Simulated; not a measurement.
# CO on a PbS(100) slab cut from the Fm-3m phase: a line through an energy map

Method: DFT PBE, scalar-relativistic, plane waves, PAW.

### 1 Starting point

The structure is monoclinic, space group Pm (No. 6). Conventional cell: a = 8.498 Å, b = 8.498 Å, c = 20.717 Å, α = 90.00°, β = 90.00°, γ = 90.00°. Around Pb (site symmetry 1) lie 5 S at 2.69 to 3.00 Å. S (site symmetry m) is surrounded by 5 Pb at 2.72 to 3.00 Å. Around Pb (site symmetry m) lie 1 O at 1.75 Å. Around Pb (site symmetry m) lie 5 S at 2.72 to 3.00 Å.

As a file:

```
Pb S C O
1.0
     8.49804    0.00000    0.00000
     0.00000    8.49804    0.00000
     0.00000    0.00000   20.71663
Pb S C O
8 8 1 1
Cartesian
  2.1245 2.1245 4.0000
  2.1245 6.3735 4.0000
  6.3735 2.1245 4.0000
  6.3735 6.3735 4.0000
  0.0000 0.0000 6.7166
  0.0000 4.2490 6.7166
  4.2490 0.0000 6.7166
  4.2490 4.2490 6.7166
  0.0000 0.0000 4.0000
  0.0000 4.2490 4.0000
  4.2490 0.0000 4.0000
  4.2490 4.2490 4.0000
  2.1245 2.1245 6.6935
  2.1245 6.3735 6.6935
  6.3735 2.1245 6.6935
  6.3735 6.3735 6.6935
  5.8035 0.0000 7.5166
  6.9435 0.0000 7.5166
```

This is the start of the line's first point, built on a substrate relaxed beforehand with the same method.

### 2 What is varied

Atoms count from 1 in the order of the input.

CO lies flat over one site of a rigid substrate while its bond length and height are varied.

First coordinate, distance C17-O18: 8 values from 1.040 to 3.040 Å. Second coordinate, height of the CO axis above the plane of Pb9: 8 values from 0.80 to 3.60 Å.

Nothing else is relaxed. Points are written as (first, second).

### 3 Point (1.140 Å, 0.80 Å)

The cell repeats along c, and a dipole correction in the vacuum removes the field between the copies.

Contents of input.yaml:

```yaml
crystal:
  lattice:
    - [8.4980431765, 0.0, 0.0]
    - [0.0, 8.4980431765, 0.0]
    - [0.0, 0.0, 20.7166259994]
  atoms:
    - { symbol: Pb, position: [0.25, 0.25, 0.1930816341] }
    - { symbol: Pb, position: [0.25, 0.75, 0.1930816341] }
    - { symbol: Pb, position: [0.75, 0.25, 0.1930816341] }
    - { symbol: Pb, position: [0.75, 0.75, 0.1930816341] }
    - { symbol: S, position: [0.0, 0.0, 0.1930816341] }
    - { symbol: S, position: [0.0, 0.5, 0.1930816341] }
    - { symbol: S, position: [0.5, 0.0, 0.1930816341] }
    - { symbol: S, position: [0.5, 0.5, 0.1930816341] }
    - { symbol: Pb, position: [0.0, 0.0, 0.3242142808] }
    - { symbol: Pb, position: [0.0, 0.5, 0.3242142808] }
    - { symbol: Pb, position: [0.5, 0.0, 0.3242142808] }
    - { symbol: Pb, position: [0.5, 0.5, 0.3242142808] }
    - { symbol: S, position: [0.25, 0.25, 0.3230985962] }
    - { symbol: S, position: [0.25, 0.75, 0.3230985962] }
    - { symbol: S, position: [0.75, 0.25, 0.3230985962] }
    - { symbol: S, position: [0.75, 0.75, 0.3230985962] }
    - { symbol: C, position: [0.682925735, 0.0, 0.3628306076] }
    - { symbol: O, position: [0.817074265, 0.0, 0.3628306076] }
basis:
  ecutwfc: 420
kpoints:
  mp_grid: { grid: [3, 3, 1] }
hamiltonian:
  xc: pbe
scf:
  occupations: { method: gaussian, width: 0.05 }
output:
  forces: true
  eigenvalues: true
  write_density: true
  write_potential: true
  elf: true
  volumetric_format: npy
efield:
  axis: 3
  dipole_correction: true
  ramp_width: 0.04
```

Command:

```sh
dft run input.yaml --threads 4 --pin off --max-ram 12288MiB --backend cpu --events-out ev --progress --plain --runs-dir out
```

What time and memory should one allow on 4 threads of Arm Neoverse V1, shared host?

About 34 s, with a peak of 2.9 GiB.
